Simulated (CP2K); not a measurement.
**GFN2-xTB run of C2H7NSi (SMILES CC1N[SiH2]1)**

Aim: the vertical electron affinity of C2H7NSi at GFN2-xTB, from 2 runs. 

Program for the calculation: CP2K 2026.2.

## 1. The molecule

C2H7NSi has 11 atoms, charge 0, and is taken as a singlet. As SMILES, `CC1N[SiH2]1`. The coordinates come from a GFN2-xTB relaxation.

Bond lengths: C1–C2 1.508 Å, C2–N3 1.483 Å, C2–Si4 1.872 Å, N3–Si4 1.722 Å, C1–H5 1.086 Å, C1–H6 1.091 Å, C1–H7 1.089 Å, C2–H8 1.089 Å, N3–H9 1.008 Å, Si4–H10 1.453 Å, Si4–H11 1.448 Å. Some angles: C1–C2–N3 114.3°, C1–C2–Si4 124.8°, N3–C2–Si4 60.5°, C2–N3–Si4 71.0°, C2–Si4–N3 48.5°, C1–C2–H8 112.5°, N3–C2–H8 115.4°, Si4–C2–H8 118.3°, C2–C1–H5 109.9°, C2–C1–H6 110.8°.

## 2. Energy and forces at GFN2-xTB

qs.inp

```
&FORCE_EVAL
   METHOD Quickstep
   &DFT
      ! Quickstep
      &QS
         METHOD XTB
         EPS_DEFAULT 1.0E-10
         &XTB
            GFN_TYPE TBLITE
            &TBLITE
               METHOD GFN2
            &END TBLITE
            CHECK_ATOMIC_CHARGES F
         &END XTB
      &END QS
      &POISSON
         PERIODIC NONE
         POISSON_SOLVER ANALYTIC
      &END POISSON
      &SCF
         SCF_GUESS ATOMIC
         EPS_SCF 1.0E-06
         MAX_SCF 150
         ADDED_MOS 8
         &DIAGONALIZATION
            ALGORITHM STANDARD
         &END DIAGONALIZATION
         &MIXING
            METHOD DIRECT_P_MIXING
            ALPHA 0.4
         &END MIXING
         &SMEAR ON
            METHOD FERMI_DIRAC
            ELECTRONIC_TEMPERATURE [K] 300
         &END SMEAR
      &END SCF
      &PRINT
         &MOMENTS
            PERIODIC F
            REFERENCE COM
            MAX_MOMENT 1
         &END MOMENTS
         &MO ON
            ENERGIES T
            OCCUPATION_NUMBERS T
            NDIGITS 6
            &EACH
               QS_SCF 0
            &END EACH
            ADD_LAST NUMERIC
         &END MO
         &HIRSHFELD OFF
         &END HIRSHFELD
      &END PRINT
   &END DFT
   ! atoms, cell and kinds
   &SUBSYS
      &CELL
         ABC 11.7 11.7 11.4
         PERIODIC NONE
      &END CELL
      &COORD
         C     -0.789170     1.254380    -0.221520
         C      0.237760     0.308930     0.350090
         N     -0.296890    -1.026850     0.709270
         Si     0.893580    -1.211960    -0.521720
         H     -1.423710     0.728290    -0.929240
         H     -1.420670     1.663880     0.567660
         H     -0.298460     2.081350    -0.731720
         H      0.863580     0.780500     1.105710
         H     -0.317810    -1.306270     1.677210
         H      2.260220    -1.619870    -0.242650
         H      0.291560    -1.652370    -1.763090
      &END COORD
      &TOPOLOGY
         &CENTER_COORDINATES
         &END CENTER_COORDINATES
      &END TOPOLOGY
   &END SUBSYS
   &PRINT
      &FORCES ON
      &END FORCES
   &END PRINT
&END FORCE_EVAL

&GLOBAL
   PROJECT qs
   RUN_TYPE ENERGY_FORCE
   PRINT_LEVEL MEDIUM
&END GLOBAL
```

Run with:

```sh
$ OMP_NUM_THREADS=1 cp2k.psmp -i qs.inp -o qs.out
```

Log (excerpt; [...] marks lines left out):

```text
CP2K| version string:                                       CP2K version 2026.2
[...]
 GLOBAL| Method name                                                        CP2K
[...]
 GLOBAL| Run type                                                   ENERGY_FORCE
[...]
                             - Atoms:                                         11
[...]
                             - Spherical basis functions:                     28
[...]
 Number of electrons:                                                         24
[...]
  *** SCF run converged in    20 steps ***
[...]
  Fermi energy:                                                -0.23140901188898
[...]
 TB_DIPOLE| Moment [Debye]          0.93272274      -0.45970305      -0.71468173
 TB_DIPOLE| Derivative [a.u.]       0.00000000       0.00000000       0.00000000
[...]
 ENERGY| Total FORCE_EVAL ( QS ) energy [hartree]            -12.462009477006719
 FORCES| Atomic forces [hartree/bohr]
 FORCES|   Atom     x               y               z               |f|
 FORCES|      1  6.46206067E-05 -1.52400725E-04  9.80460192E-05   1.92392374E-04
 FORCES|      2 -4.54823872E-05  7.10421708E-05  2.64353388E-06   8.43956506E-05
 FORCES|      3  2.06239913E-04  1.21213999E-04  7.94699993E-05   2.52077798E-04
 FORCES|      4 -4.18018841E-04  1.29365106E-04 -2.34932755E-04   4.96657307E-04
 FORCES|      5  1.57911942E-05  3.09152481E-05  2.63408351E-05   4.35769890E-05
 FORCES|      6 -1.63687465E-06 -6.35604721E-05 -2.84823470E-05   6.96696280E-05
 FORCES|      7 -3.13678307E-05 -6.70833993E-06 -1.59320322E-06   3.21166767E-05
 FORCES|      8 -2.93995133E-05 -1.72264683E-05 -6.45341576E-05   7.29776685E-05
 FORCES|      9 -9.73328989E-05  2.37173691E-05 -8.79063962E-05   1.33280686E-04
 FORCES|     10  3.09394140E-04 -1.72431741E-04  1.50269869E-04   3.84757681E-04
 FORCES|     11  2.71924913E-05  3.60738540E-05  6.06786027E-05   7.56481814E-05
 FORCES| Sum    -1.14193594E-16 -1.55325514E-16  1.12736697E-16
 FORCES| Total atomic force                                       2.23328805E-16
[...]
```

Wall time 0.44 s (1 thread of Arm Neoverse N1, shared host); peak memory 0.14 GiB.

## 3. The doublet anion

job.inp

```
&FORCE_EVAL
 METHOD Quickstep
 &DFT
  CHARGE -1
  MULTIPLICITY 2
  LSD T
  &QS
   METHOD XTB
   EPS_DEFAULT 1.0E-10
   &XTB
    GFN_TYPE TBLITE
    &TBLITE
     METHOD GFN2
    &END TBLITE
    CHECK_ATOMIC_CHARGES F
   &END XTB
  &END QS
  &POISSON
   PERIODIC NONE
   POISSON_SOLVER ANALYTIC
  &END POISSON
  &SCF
   SCF_GUESS ATOMIC
   EPS_SCF 1.0E-06
   MAX_SCF 150
   ADDED_MOS 2
   &DIAGONALIZATION
    ALGORITHM STANDARD
   &END DIAGONALIZATION
   &MIXING
    METHOD DIRECT_P_MIXING
    ALPHA 0.4
   &END MIXING
   &SMEAR ON
    METHOD FERMI_DIRAC
    ELECTRONIC_TEMPERATURE [K] 300
   &END SMEAR
  &END SCF
  &PRINT
   &MOMENTS
    PERIODIC F
    REFERENCE COM
    MAX_MOMENT 1
   &END MOMENTS
   &MO ON
    ENERGIES T
    OCCUPATION_NUMBERS T
    NDIGITS 6
    &EACH
     QS_SCF 0
    &END EACH
    ADD_LAST NUMERIC
   &END MO
   &HIRSHFELD OFF
   &END HIRSHFELD
  &END PRINT
 &END DFT
 &SUBSYS
  &CELL
   ABC 11.7 11.7 11.4
   PERIODIC NONE
  &END CELL
  &COORD
   C     -0.789170     1.254380    -0.221520
   C      0.237760     0.308930     0.350090
   N     -0.296890    -1.026850     0.709270
   Si     0.893580    -1.211960    -0.521720
   H     -1.423710     0.728290    -0.929240
   H     -1.420670     1.663880     0.567660
   H     -0.298460     2.081350    -0.731720
   H      0.863580     0.780500     1.105710
   H     -0.317810    -1.306270     1.677210
   H      2.260220    -1.619870    -0.242650
   H      0.291560    -1.652370    -1.763090
  &END COORD
  &TOPOLOGY
   &CENTER_COORDINATES
   &END CENTER_COORDINATES
  &END TOPOLOGY
 &END SUBSYS
 &PRINT
  &FORCES ON
  &END FORCES
 &END PRINT
&END FORCE_EVAL

&GLOBAL
 PROJECT_NAME job
 RUN_TYPE ENERGY_FORCE
 PRINT_LEVEL MEDIUM
&END GLOBAL
```

Run with:

```sh
$ OMP_NUM_THREADS=1 cp2k.psmp -i job.inp -o job.out
```

Log (excerpt; [...] marks lines left out):

```text
CP2K| version string:                                       CP2K version 2026.2
[...]
 GLOBAL| Method name                                                        CP2K
[...]
 GLOBAL| Run type                                                   ENERGY_FORCE
[...]
                             - Atoms:                                         11
[...]
                             - Spherical basis functions:                     28
[...]
 Number of electrons:                                                         13
[...]
  *** SCF run converged in    16 steps ***
[...]
  Fermi energy:                                                 0.04010136110682
[...]
 TB_DIPOLE| Moment [Debye]         -0.19984307       0.70974502      -0.73589317
 TB_DIPOLE| Derivative [a.u.]       0.00000000       0.00000000       0.00000000
[...]
 ENERGY| Total FORCE_EVAL ( QS ) energy [hartree]            -12.545641343808937
 FORCES| Atomic forces [hartree/bohr]
 FORCES|   Atom     x               y               z               |f|
 FORCES|      1 -1.62447103E-03 -6.82232067E-04  7.88894531E-03   8.08330407E-03
 FORCES|      2 -2.87491631E-03  7.29361138E-03  2.39125931E-05   7.83980118E-03
 FORCES|      3 -2.19226081E-02  7.68204919E-03  1.46685566E-02   2.74732811E-02
 FORCES|      4  3.48596767E-02 -2.51713291E-02 -4.18122217E-02   5.99754512E-02
 FORCES|      5 -1.70622832E-04 -1.40553577E-03 -9.98637592E-04   1.73260497E-03
 FORCES|      6 -7.78301657E-03  5.73922536E-03  2.58260548E-03   1.00091911E-02
 FORCES|      7  8.58882617E-04  2.79176174E-03 -1.60633231E-03   3.33345413E-03
 FORCES|      8  6.85121607E-04  4.98479313E-03  8.97823929E-03   1.02920520E-02
 FORCES|      9 -2.90131780E-03  3.04580302E-03  9.71871351E-03   1.05899931E-02
 FORCES|     10  1.40107539E-03 -1.84163053E-03  1.06154295E-03   2.54587681E-03
 FORCES|     11 -5.27803687E-04 -2.43651629E-03 -5.05324115E-04   2.54372578E-03
 FORCES| Sum    -2.13913089E-16  6.98226199E-17 -1.55149331E-16
 FORCES| Total atomic force                                       2.73322744E-16
[...]
```

Run time: 0.46 s. Hardware: 1 thread of Arm Neoverse N1, shared host; peak memory 0.14 GiB.

## 4. Results

Level: GFN2-xTB.

| quantity | value |
| --- | --- |
| singlet C2H7NSi: total energy | -12.46201 Eh |
| singlet C2H7NSi: dipole moment (from atomic charges alone) | 1.26 D |
| singlet C2H7NSi: HOMO energy | -9.35 eV |
| singlet C2H7NSi: LUMO energy | -5.40 eV |
| singlet C2H7NSi: HOMO–LUMO gap | 3.95 eV |
| singlet C2H7NSi: largest force on an atom | 0.026 eV/Å |
| doublet anion: total energy | -12.54564 Eh |
| doublet anion: HOMO energy (highest over α and β) | 0.83 eV |
| doublet anion: LUMO energy (lowest over α and β) | 1.35 eV |
| doublet anion: largest force on an atom | 3.084 eV/Å |
| vertical electron affinity (to the doublet anion) | 2.276 eV |

A minimal valence basis can't be trusted even for the sign of an electron affinity. xTB total energies overstate such differences by several eV unless an empirical shift is taken off; none is applied here. The dipole (singlet C2H7NSi) comes from point charges on the atoms alone, without atomic dipoles, so it is partial. The HOMO (doublet anion) lies at positive energy, 0.83 eV: the electron is unbound at this level or held by a compact basis; values depend on the basis.
